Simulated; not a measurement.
# Cu started in the widest void in diamond Si, 65 atoms, charge +1, part 4 of 4

unnamed code, PAW. The steps go on from the part before.

## (5) HSE06 single point

in.yaml

```yaml
crystal:
  lattice:
    - [10.865579, 0.000000, 0.000000]
    - [0.000000, 10.865579, 0.000000]
    - [0.000000, 0.000000, 10.865579]
  atoms:
    - { symbol: Si, position: [0.998939, 0.998445, 0.999447] }
    - { symbol: Si, position: [0.001093, 0.000606, 0.500116] }
    - { symbol: Si, position: [0.000407, 0.499689, 0.999643] }
    - { symbol: Si, position: [0.999431, 0.499220, 0.499939] }
    - { symbol: Si, position: [0.500181, 0.999912, 0.999642] }
    - { symbol: Si, position: [0.499721, 0.998927, 0.499934] }
    - { symbol: Si, position: [0.499894, 0.499396, 0.998742] }
    - { symbol: Si, position: [0.504116, 0.503684, 0.508659] }
    - { symbol: Si, position: [0.122556, 0.122048, 0.127003] }
    - { symbol: Si, position: [0.127033, 0.126511, 0.623292] }
    - { symbol: Si, position: [0.124491, 0.629581, 0.120225] }
    - { symbol: Si, position: [0.123027, 0.622843, 0.627702] }
    - { symbol: Si, position: [0.630122, 0.123953, 0.120215] }
    - { symbol: Si, position: [0.623340, 0.122522, 0.627700] }
    - { symbol: Si, position: [0.623525, 0.623016, 0.127031] }
    - { symbol: Si, position: [0.631130, 0.630603, 0.627108] }
    - { symbol: Si, position: [0.244520, 0.244030, 0.998052] }
    - { symbol: Si, position: [0.252122, 0.251614, 0.498137] }
    - { symbol: Si, position: [0.252295, 0.752103, 0.997470] }
    - { symbol: Si, position: [0.245524, 0.750680, 0.504957] }
    - { symbol: Si, position: [0.752614, 0.251793, 0.997470] }
    - { symbol: Si, position: [0.751171, 0.245025, 0.504962] }
    - { symbol: Si, position: [0.748614, 0.748121, 0.001875] }
    - { symbol: Si, position: [0.753090, 0.752581, 0.498157] }
    - { symbol: Si, position: [0.371487, 0.370993, 0.116535] }
    - { symbol: Si, position: [0.375737, 0.375244, 0.626429] }
    - { symbol: Si, position: [0.375921, 0.875708, 0.125224] }
    - { symbol: Si, position: [0.375461, 0.874731, 0.625523] }
    - { symbol: Si, position: [0.876217, 0.375420, 0.125223] }
    - { symbol: Si, position: [0.875239, 0.374951, 0.625524] }
    - { symbol: Si, position: [0.874549, 0.874029, 0.125050] }
    - { symbol: Si, position: [0.876692, 0.876197, 0.625714] }
    - { symbol: Si, position: [0.249781, 0.998381, 0.250469] }
    - { symbol: Si, position: [0.250026, 0.000479, 0.748563] }
    - { symbol: Si, position: [0.242701, 0.502243, 0.246458] }
    - { symbol: Si, position: [0.250113, 0.499064, 0.751145] }
    - { symbol: Si, position: [0.750912, 0.000030, 0.249501] }
    - { symbol: Si, position: [0.750175, 0.998654, 0.751286] }
    - { symbol: Si, position: [0.751666, 0.499762, 0.250581] }
    - { symbol: Si, position: [0.751244, 0.500069, 0.750271] }
    - { symbol: Si, position: [0.375372, 0.123480, 0.374579] }
    - { symbol: Si, position: [0.375059, 0.123910, 0.874899] }
    - { symbol: Si, position: [0.372837, 0.632490, 0.378700] }
    - { symbol: Si, position: [0.376075, 0.625024, 0.874023] }
    - { symbol: Si, position: [0.875095, 0.124245, 0.375669] }
    - { symbol: Si, position: [0.876476, 0.124960, 0.873877] }
    - { symbol: Si, position: [0.876758, 0.625355, 0.374693] }
    - { symbol: Si, position: [0.874645, 0.625119, 0.876614] }
    - { symbol: Si, position: [0.998897, 0.249284, 0.250465] }
    - { symbol: Si, position: [0.000998, 0.249515, 0.748547] }
    - { symbol: Si, position: [0.000559, 0.750389, 0.249489] }
    - { symbol: Si, position: [0.999157, 0.749680, 0.751280] }
    - { symbol: Si, position: [0.502746, 0.242134, 0.246407] }
    - { symbol: Si, position: [0.499570, 0.249619, 0.751137] }
    - { symbol: Si, position: [0.500263, 0.751148, 0.250578] }
    - { symbol: Si, position: [0.500590, 0.750728, 0.750256] }
    - { symbol: Si, position: [0.123991, 0.374873, 0.374586] }
    - { symbol: Si, position: [0.124393, 0.374561, 0.874901] }
    - { symbol: Si, position: [0.124728, 0.874598, 0.375674] }
    - { symbol: Si, position: [0.125453, 0.875971, 0.873890] }
    - { symbol: Si, position: [0.633013, 0.372350, 0.378714] }
    - { symbol: Si, position: [0.625522, 0.375568, 0.874033] }
    - { symbol: Si, position: [0.625854, 0.876241, 0.374697] }
    - { symbol: Si, position: [0.625605, 0.874146, 0.876615] }
    - { symbol: Cu, position: [0.438035, 0.437321, 0.312638] }
  symmetry: { detect: false }
kpoints:
  mp_grid: { grid: [1, 1, 1], shift: [0.25, 0.25, 0.25] }
hamiltonian:
  xc: hse06
total_charge: 1
scf:
  occupations: { method: fermi_dirac, width: 0.01 }
output:
  forces: true
  eigenvalues: true
  populations: true
  charged_corrections: { epsilon: 11.7 }
  eigenstates: { kpoints: [[0.25, 0.25, 0.25]], e_range: [-6.0, 6.0], localisation: true }
```

On the command line:

```console
$ dft run in.yaml --threads 4 --pin off --max-ram 61750MiB --runs-dir r --events-out ev --progress --plain --backend cuda --devices 0, --max-vram 37GiB
```

What it wrote:

```text
Pseudopotentials: kind: paw
Functional definition: HSE06
  parameter a = 0.25
  parameter omega = 0.11/bohr
  exchange = pbe_x - a*pbe_x_sr(omega) + a*exact_x_sr(omega)
  correlation = pbe_c
Crystal: 65 atoms, lattice volume = 1282.799 Å³
Basis set: ecut = 420 eV, 25173 PW (Γ), exchange–correlation on 150×150×150 points (8 copies of the dense FFT grid, shifted against one another)
Bands: 202, of which v1, the nominal top of the filled ones, is band 137 counted from 1 (136 counted from 0)
Symmetry: 1 space group operations
k-points: 1
Non-local potential: Si, projectors of the file, l = 0: 2, l = 1: 2, l = 2: 2
Non-local potential: Cu, projectors of the file, l = 0: 3, l = 1: 2, l = 2: 3, l = 3: 1
PAW form: soft (Blöchl's): semilocal exchange-correlation on the pseudo side does not see the compensation charge
PAW frozen core: Si, regenerated for the run's functional, and the local potential with it (the file was generated under x = pbe(κ = 0.804, μ = 0.2195149727645171), c = pbe(β = 0.06672455060314922))
PAW frozen core: Cu, regenerated for the run's functional, and the local potential with it (the file was generated under x = pbe(κ = 0.804, μ = 0.2195149727645171), c = pbe(β = 0.06672455060314922))
PAW one-centre angular grid: Si, 110 points (default); XC on 64 Gauss nodes
PAW one-centre angular grid: Cu, 590 points (default); XC on 64 Gauss nodes
Initial density: superposition of atomic densities (neutral atoms scaled as one to the charged cell's electrons: chi_scale 0, normalization atom), corrected by the library's trained network
Initial wavefunctions: pseudopotential atomic-orbital guess
Functional: x = pbe(κ = 0.804, μ = 0.2195149727645171), c = pbe(β = 0.06672455060314922), warm-up for x = pbe(κ = 0.804, μ = 0.2195149727645171) + 0.25 (exact − pbe) at short range (hse, ω = 0.20786987370883472 Å⁻¹), c = pbe(β = 0.06672455060314922); HSE06 as pw.x's `hse` composes it (authors' and Libxc's form: `xc: wpbeh`)
SCF iter   1: F=—  HF=-47322.100166 eV  |F-HF|=—  |Δ(HF+E_count)|=         —  Δρ=1.14e-2  dr2=1.76e0  ethr=1.77e-3  ⟨swp⟩=17.0  Hψ=1182  notcnv=0
preconditioner: auto → none  [insulator: Δε(μ)=0.947 eV  Ē_g=7.876 eV  σ=0.010 eV  W_gap=1.00  n_scr=202 (ndim 8)  ℏωp=16.9 eV  f_vac=0.000  D(μ)=0.00/eV (n_scr^D=0)]
SCF iter   2: F=—  HF=-47321.925792 eV  |F-HF|=—  |Δ(HF+E_count)|=   1.74e-1  Δρ=7.33e-3  dr2=5.94e-1  ethr=6.41e-4  ⟨swp⟩=6.0  Hψ=534  notcnv=0  defer=2
iter 3 solved again at ethr=1.01e-5 eV; its pass at ethr=2.17e-4 eV (dr2=2.76e-2 eV) is discarded
SCF iter   3: F=—  HF=-47321.821549 eV  |F-HF|=—  |Δ(HF+E_count)|=   1.04e-1  Δρ=1.70e-3  dr2=2.81e-2  ethr=1.01e-5  ⟨swp⟩=17.0  Hψ=991  notcnv=0  defer=3
SCF iter   4: F=—  HF=-47321.820712 eV  |F-HF|=—  |Δ(HF+E_count)|=   8.37e-4  Δρ=8.35e-4  dr2=9.76e-3  ethr=1.01e-5  ⟨swp⟩=6.0  Hψ=495  notcnv=0  defer=2
SCF iter   5: F=—  HF=-47321.819466 eV  |F-HF|=—  |Δ(HF+E_count)|=   1.25e-3  Δρ=3.85e-4  dr2=1.43e-3  ethr=3.56e-6  ⟨swp⟩=6.0  Hψ=492  notcnv=0  defer=2
SCF iter   6: F=—  HF=-47321.819728 eV  |F-HF|=—  |Δ(HF+E_count)|=   2.62e-4  Δρ=1.67e-4  dr2=7.32e-4  ethr=5.21e-7  ⟨swp⟩=6.0  Hψ=448  notcnv=0  defer=2
SCF iter   7: F=—  HF=-47321.819623 eV  |F-HF|=—  |Δ(HF+E_count)|=   1.06e-4  Δρ=1.50e-4  dr2=2.27e-4  ethr=2.67e-7  ⟨swp⟩=5.0  Hψ=360  notcnv=0  defer=2
SCF iter   8: F=-47321.819569 eV  HF=-47321.819588 eV  |F-HF|=1.87e-5  |Δ(HF+E_count)|=   3.46e-5  Δρ=3.92e-5  dr2=1.91e-5  ethr=8.27e-8  ⟨swp⟩=6.0  Hψ=364  notcnv=0  defer=2
SCF 1 stopped early in 8 iterations: F = -47321.819569 eV  dr2 = 1.91e-5
Initial density: handed on by an earlier stage of this run
Initial wavefunctions: those handed on with the density
Functional: x = pbe(κ = 0.804, μ = 0.2195149727645171) + 0.25 (exact − pbe) at short range (hse, ω = 0.20786987370883472 Å⁻¹), c = pbe(β = 0.06672455060314922); HSE06 as pw.x's `hse` composes it (authors' and Libxc's form: `xc: wpbeh`)
Exchange kernel: α = 0.2500, screened, ω = 0.2079 Å⁻¹, Wigner–Seitz truncation, v(0) = 943.1428 eV·Å³, q-mesh 1×1×1, nearest image of the exchange supercell L = 10.87 Å, pair-density grid 50×50×50, without the augmentation charges, whose exchange is taken in its separable form (sized by the pseudopotential files, 75×75×75 at the most)
Frozen-core exchange: fock
SCF iter   1: F=—  HF=-47352.338127 eV  |F-HF|=—  |Δ(HF+E_count)|=         —  Δρ=8.20e-3  dr2=6.54e-1  ethr=6.97e-8  ⟨swp⟩=12.0  Hψ=1394  notcnv=0
preconditioner: auto → none  [insulator: Δε(μ)=1.565 eV  Ē_g=9.123 eV  σ=0.010 eV  W_gap=1.00  n_scr=202 (ndim 8)  ℏωp=16.9 eV  f_vac=0.000  D(μ)=0.00/eV (n_scr^D=0)]
SCF iter   2: F=—  HF=-47352.227477 eV  |F-HF|=—  |Δ(HF+E_count)|=   1.11e-1  Δρ=2.36e-3  dr2=2.46e-1  ethr=6.97e-8  ⟨swp⟩=6.0  Hψ=977  notcnv=0
SCF iter   3: F=—  HF=-47352.207231 eV  |F-HF|=—  |Δ(HF+E_count)|=   2.02e-2  Δρ=1.84e-3  dr2=1.04e-1  ethr=6.97e-8  ⟨swp⟩=6.0  Hψ=980  notcnv=0
SCF iter   4: F=—  HF=-47352.302226 eV  |F-HF|=—  |Δ(HF+E_count)|=   9.50e-2  Δρ=1.20e-3  dr2=1.64e-2  ethr=6.97e-8  ⟨swp⟩=6.0  Hψ=979  notcnv=0
SCF iter   5: F=—  HF=-47352.298920 eV  |F-HF|=—  |Δ(HF+E_count)|=   3.31e-3  Δρ=2.51e-4  dr2=2.71e-3  ethr=6.97e-8  ⟨swp⟩=5.0  Hψ=814  notcnv=0
SCF iter   6: F=—  HF=-47352.304362 eV  |F-HF|=—  |Δ(HF+E_count)|=   5.44e-3  Δρ=2.91e-4  dr2=2.81e-3  ethr=6.97e-8  ⟨swp⟩=5.0  Hψ=786  notcnv=0
SCF iter   7: F=—  HF=-47352.303757 eV  |F-HF|=—  |Δ(HF+E_count)|=   6.05e-4  Δρ=7.63e-5  dr2=2.98e-4  ethr=6.97e-8  ⟨swp⟩=5.0  Hψ=502  notcnv=0
SCF iter   8: F=-47352.303687 eV  HF=-47352.303709 eV  |F-HF|=2.21e-5  |Δ(HF+E_count)|=   4.83e-5  Δρ=1.95e-5  dr2=4.74e-5  ethr=6.97e-8  ⟨swp⟩=3.0  Hψ=367  notcnv=0
SCF 2 stopped early in 8 iterations: F = -47352.303687 eV  dr2 = 4.74e-5
  Residual-converged pass: ⟨swp⟩=5.0  Hψ=608  notcnv=0  max |occ|·‖R‖ = 6.4e-6 eV (tolerance 6.7e-6 eV)  dr2=4.80e-5  dr2_onsite=2.96e-7  max |Δocc| = 0.0e0
[... from here the SCF cycle lines were not kept, up to the last twenty ...]
hybrid outer 1: dexx = +1.330e-1 eV, tail = 1.67e-4 eV
SCF iter   1: F=—  HF=-47352.302595 eV  |F-HF|=—  |Δ(HF+E_count)|=         —  Δρ=3.12e-5  dr2=6.45e-5  ethr=3.05e-7  ⟨swp⟩=7.0  Hψ=540  notcnv=0
preconditioner: auto → none  [insulator: Δε(μ)=1.604 eV  Ē_g=9.109 eV  σ=0.010 eV  W_gap=1.00  n_scr=202 (ndim 8)  ℏωp=16.9 eV  f_vac=0.000  D(μ)=0.00/eV (n_scr^D=0)]
SCF iter   2: F=—  HF=-47352.302585 eV  |F-HF|=—  |Δ(HF+E_count)|=   1.06e-5  Δρ=1.04e-5  dr2=2.55e-6  ethr=2.28e-8  ⟨swp⟩=3.0  Hψ=357  notcnv=0
SCF iter   3: F=—  HF=-47352.302587 eV  |F-HF|=—  |Δ(HF+E_count)|=   2.94e-6  Δρ=5.12e-6  dr2=9.41e-7  ethr=7.69e-10  ⟨swp⟩=6.0  Hψ=486  notcnv=0
SCF iter   4: F=—  HF=-47352.302587 eV  |F-HF|=—  |Δ(HF+E_count)|=   1.39e-7  Δρ=1.84e-6  dr2=2.20e-7  ethr=3.21e-10  ⟨swp⟩=5.0  Hψ=447  notcnv=0
SCF iter   5: F=—  HF=-47352.302587 eV  |F-HF|=—  |Δ(HF+E_count)|=   2.42e-8  Δρ=8.77e-7  dr2=6.49e-8  ethr=5.78e-11  ⟨swp⟩=4.0  Hψ=474  notcnv=0
SCF iter   6: F=-47352.302587 eV  HF=-47352.302587 eV  |F-HF|=4.31e-8  |Δ(HF+E_count)|=   1.12e-7  Δρ=1.34e-6  dr2=4.72e-8  ethr=1.84e-11  ⟨swp⟩=7.0  Hψ=540  notcnv=0
SCF 3 converged in 6 iterations: F = -47352.302587 eV  dr2 = 4.72e-8
  Residual-converged pass: ⟨swp⟩=3.0  Hψ=381  notcnv=0  max |occ|·‖R‖ = 2.3e-6 eV (tolerance 2.5e-6 eV)  dr2=4.72e-8  dr2_onsite=2.26e-9  max |Δocc| = 0.0e0
hybrid outer 2: dexx = +3.777e-6 eV, tail = 1.71e-7 eV, Δε = 3.52e-3 eV (about 1.57e-4 eV left of the loop's levels), ΔF = 5.05e-3 eV/Å (tail 6.90e-4)
NSCF: frozen V_eff on 1 k-points
hybrid SCF converged: 2 outer / 14 inner (+8 warm-up), last move |dexx| = 3.78e-6 eV, tail = 1.71e-7 eV
Stability not checked: this state was not tested for a lower state beside it, because the functional holds exact exchange (a hybrid, or Hartree-Fock), whose exchange loop this test does not read (fock_operator; see scf.lower_state_search)
Free energy (F): -47352.302588 eV
Harris-Foulkes:  -47352.302588 eV  (|F-HF|=4.31e-8)
Internal energy: -47352.302588 eV  (E = F + TS)
E sigma→0 (E₀):  -47352.302588 eV
Fermi energy:    6.581059 eV
--- Per-component energies (eV) ---
  E_band       = -515.550719
  E_kinetic    = 2885.535047
  E_local      = -9918.323086  (includes V_loc(G=0)·N_el)
  E_nonlocal   = 2021.165955
  E_hartree    = 4256.577237
  E_xc         = -2946.738808
  E_vxc        = -2529.964636  (∫ρ·V_xc dr)
  E_exx        = -465.514842  (= α·E_x^exact, valence–valence)
  E_paw        = -34717.838651  (= ΣΔE_a)
  E_vpaw       = -556.103608  (= ΣTr[D̂ρ^β])
  E_aug_tail   = 0.000689  (compensation charges beyond the density's cutoff)
  E_ewald      = -8463.157419
  E_core_change = -4.008711  (= ΣΔE_core)
  E_smearing   = -0.000000  (= −TS)
  E_closure    = 0.000001  (closes the sum)
  E_deformation_potential = 12.763470  (in the stress; not in F)
  Σ components = -47352.302588   (vs F -47352.302588, Δ=0.00e0)
--- Forces (eV/Å), atoms counted from 1 ---
  atom   1  Si     0.00832088     0.00813057    -0.01499672
  atom   2  Si    -0.01179915    -0.01212714    -0.00312749
  atom   3  Si    -0.02229960     0.00684681     0.00350900
  atom   4  Si     0.00630579     0.00797122    -0.00339848
  atom   5  Si     0.00706218    -0.02260355     0.00340824
  atom   6  Si     0.00796732     0.00618944    -0.00322851
  atom   7  Si    -0.00274558    -0.00274071    -0.04039854
  atom   8  Si     0.03304009     0.02889571     0.07519738
  atom   9  Si    -0.00294726    -0.00281944    -0.00008796
  atom  10  Si     0.00729805     0.00752786    -0.00256040
  atom  11  Si     0.01605108    -0.00533705     0.01848090
  atom  12  Si    -0.00440060     0.00192933     0.01233236
  atom  13  Si    -0.00587341     0.01611116     0.01814977
  atom  14  Si     0.00200995    -0.00463707     0.01255707
  atom  15  Si     0.01649758     0.01656283     0.00194868
  atom  16  Si    -0.01438941    -0.01362974    -0.01238699
  atom  17  Si     0.01405810     0.01393880     0.01284446
  atom  18  Si    -0.01678460    -0.01656657    -0.00216422
  atom  19  Si    -0.00193605     0.00467723    -0.01235961
  atom  20  Si     0.00535218    -0.01605463    -0.01872925
  atom  21  Si     0.00463630    -0.00207749    -0.01245203
  atom  22  Si    -0.01550194     0.00532245    -0.01861526
  atom  23  Si    -0.00752063    -0.00777003     0.00275736
  atom  24  Si     0.00307428     0.00302714    -0.00010318
  atom  25  Si    -0.02888350    -0.02992669    -0.07268626
  atom  26  Si     0.00271372     0.00270183     0.04062446
  atom  27  Si    -0.00820718    -0.00602941     0.00307082
  atom  28  Si    -0.00680784     0.02214034    -0.00331938
  atom  29  Si    -0.00606954    -0.00839683     0.00318060
  atom  30  Si     0.02235550    -0.00700454    -0.00348758
  atom  31  Si     0.01198738     0.01224800     0.00311469
  atom  32  Si    -0.00816416    -0.00833884     0.01520299
  atom  33  Si    -0.00542832     0.00961719    -0.01290114
  atom  34  Si     0.00171861    -0.01258497     0.00903940
  atom  35  Si    -0.09314478     0.03039633    -0.04233253
  atom  36  Si    -0.00559485     0.00884484    -0.01823435
  atom  37  Si    -0.01043021    -0.01607809    -0.01039236
  atom  38  Si     0.00686067     0.00584728    -0.01229852
  atom  39  Si     0.02308262    -0.00668520    -0.01110546
  atom  40  Si    -0.01119078     0.01177547     0.00664006
  atom  41  Si     0.00655089    -0.02284543     0.01078516
  atom  42  Si    -0.01173152     0.01068630    -0.00648606
  atom  43  Si    -0.02934962     0.09337287     0.04419788
  atom  44  Si    -0.00872710     0.00539518     0.01816256
  atom  45  Si     0.01638206     0.01000592     0.01039365
  atom  46  Si    -0.00555614    -0.00703998     0.01240002
  atom  47  Si    -0.00967671     0.00555523     0.01316470
  atom  48  Si     0.01307385    -0.00158582    -0.00927147
  atom  49  Si     0.00938944    -0.00529778    -0.01281821
  atom  50  Si    -0.01298029     0.00181081     0.00950188
  atom  51  Si    -0.01627838    -0.01021549    -0.01018847
  atom  52  Si     0.00557226     0.00696483    -0.01210084
  atom  53  Si     0.03297746    -0.09520309    -0.04169208
  atom  54  Si     0.00848928    -0.00547972    -0.01826363
  atom  55  Si    -0.00677199     0.02328022    -0.01099215
  atom  56  Si     0.01153880    -0.01077502     0.00693631
  atom  57  Si    -0.02245394     0.00628525     0.01111190
  atom  58  Si     0.01105103    -0.01192482    -0.00677908
  atom  59  Si     0.01032961     0.01621515     0.01023678
  atom  60  Si    -0.00660269    -0.00564706     0.01214074
  atom  61  Si     0.09705715    -0.03165010     0.04575305
  atom  62  Si     0.00555796    -0.00870059     0.01809674
  atom  63  Si     0.00552905    -0.00959239     0.01302936
  atom  64  Si    -0.00144307     0.01298878    -0.00940833
  atom  65  Cu    -0.01220962     0.00406813    -0.00861360
  max |Σ_I F_I| component: 3.48e-5 eV/Å
--- Charged-cell corrections in eV (Makov–Payne, q = +1.000 e, ε = 11.700) ---
  F (periodic)     = -47352.302588  (uncorrected; the corrections below are reported, never added to it)
  E_corr1          = +0.160690  (monopole, q²α_M/2εL)
  F Makov-Payne    = -47352.141898  (F + E_corr1; no measured alignment; for a localised charge, not one spread in a band: unchecked)
--- Band table (eV) ---
  k-point 0: bands = [... 125 lower levels ..., "4.6332", "4.7002", "4.7721", "4.7911", "4.8237", "4.8445", "4.9282", "5.1694", "5.1862", "5.2564", "5.7148", "5.7789", "7.3832", "7.4720", "7.5409", "7.9321", "7.9977", "8.0213", "8.3912", "8.4352", "8.5079", "8.5778", "8.6078", "8.6430", ... 53 higher levels ...]
--- Löwdin populations: 65 sites ---
  site symbol       q [e]
     0     Si      3.9495
     1     Si      3.9490
     2     Si      3.9494
     3     Si      3.9490
     4     Si      3.9494
     5     Si      3.9490
     6     Si      3.9560
     7     Si      4.0295
     8     Si      3.9488
     9     Si      3.9463
    10     Si      3.9289
    11     Si      3.9494
    12     Si      3.9288
    13     Si      3.9494
    14     Si      3.9671
    15     Si      3.9290
    16     Si      3.9290
    17     Si      3.9670
    18     Si      3.9494
    19     Si      3.9288
    20     Si      3.9494
    21     Si      3.9288
    22     Si      3.9462
    23     Si      3.9488
    24     Si      4.0293
    25     Si      3.9560
    26     Si      3.9490
    27     Si      3.9494
    28     Si      3.9490
    29     Si      3.9494
    30     Si      3.9490
    31     Si      3.9495
    32     Si      3.9494
    33     Si      3.9494
    34     Si      4.0258
    35     Si      3.9491
    36     Si      3.9498
    37     Si      3.9502
    38     Si      3.9550
    39     Si      3.9485
    40     Si      3.9550
    41     Si      3.9485
    42     Si      4.0259
    43     Si      3.9491
    44     Si      3.9498
    45     Si      3.9502
    46     Si      3.9494
    47     Si      3.9494
    48     Si      3.9494
    49     Si      3.9494
    50     Si      3.9498
    51     Si      3.9502
    52     Si      4.0259
    53     Si      3.9491
    54     Si      3.9550
    55     Si      3.9485
    56     Si      3.9550
    57     Si      3.9485
    58     Si      3.9498
    59     Si      3.9502
    60     Si      4.0261
    61     Si      3.9491
    62     Si      3.9494
    63     Si      3.9494
    64     Cu     18.2840
  spilling = 0.009308 (of n_electrons = 274.000000)
```

It took 32 s on 1 × NVIDIA H100 80GB HBM3 with 4 threads of AMD EPYC 7R13, shared host; peak host memory 2.9 GiB.

At the single k point (¼, ¼, ¼) the filled levels end at 5.779 eV and the empty ones begin at 7.383 eV, a spacing of 1.60 eV. This point lies off Γ, so the spacing can exceed the gap by much.

Frontier states and how far they spread:

| level (eV) | spin | filling | atoms sharing it | main element | its share | largest atom |
| --- | --- | --- | --- | --- | --- | --- |
| -0.59 | both | 2.00 | 56.6 | Si | 1.00 | – |
| -0.52 | both | 2.00 | 61.2 | Si | 0.98 | – |
| -0.06 | both | 2.00 | 64.5 | Si | 0.99 | – |
| 0.00 | both | 2.00 | 62.9 | Si | 0.98 | – |
| 1.60 | both | 0.00 | 52.5 | Si | 0.93 | – |
| 1.69 | both | 0.00 | 60.6 | Si | 0.96 | – |
| 1.76 | both | 0.00 | 63.7 | Si | 1.00 | – |
| 2.15 | both | 0.00 | 61.8 | Si | 0.96 | – |

## (6) Summary of results

The summary covers parts 1 to 4.

```
                   level        time  top filled to lowest empty (eV)
      PBEsol, relaxation  12 s (GPU)                             0.82
                   HSE06  30 s (GPU)                             1.58
HSE06, at the band's top  32 s (GPU)                             1.60
```

| quantity | value |
| --- | --- |
| relaxation | 5 recorded steps, 0.75 eV gained |
| largest shift | 0.11 Å (Si16) |
| barrier forwards, backwards | 0.10, 0.10 eV |
| jump | Cu by 2.32 Å |
| band iterations | 3 |
| top less start by HSE06 | 0.13 eV |

**Reading.** Relaxation gains 0.75 eV, with shifts up to 0.11 Å (Si16). Part of this undoes the random shake of the start. The PBEsol barrier is 0.10 eV forwards and 0.10 eV back, about 4 times kT at 300 K, without charge corrections. The cell's size and k points aren't converged for it. The program's check left the order of the top open. On the same two geometries HSE06 gives 0.13 eV. At the same k points, PBEsol gives a spacing 0.76 eV smaller than the 1.58 eV of HSE06. In a defect cell this spacing can involve defect levels, so it need not be the gap.
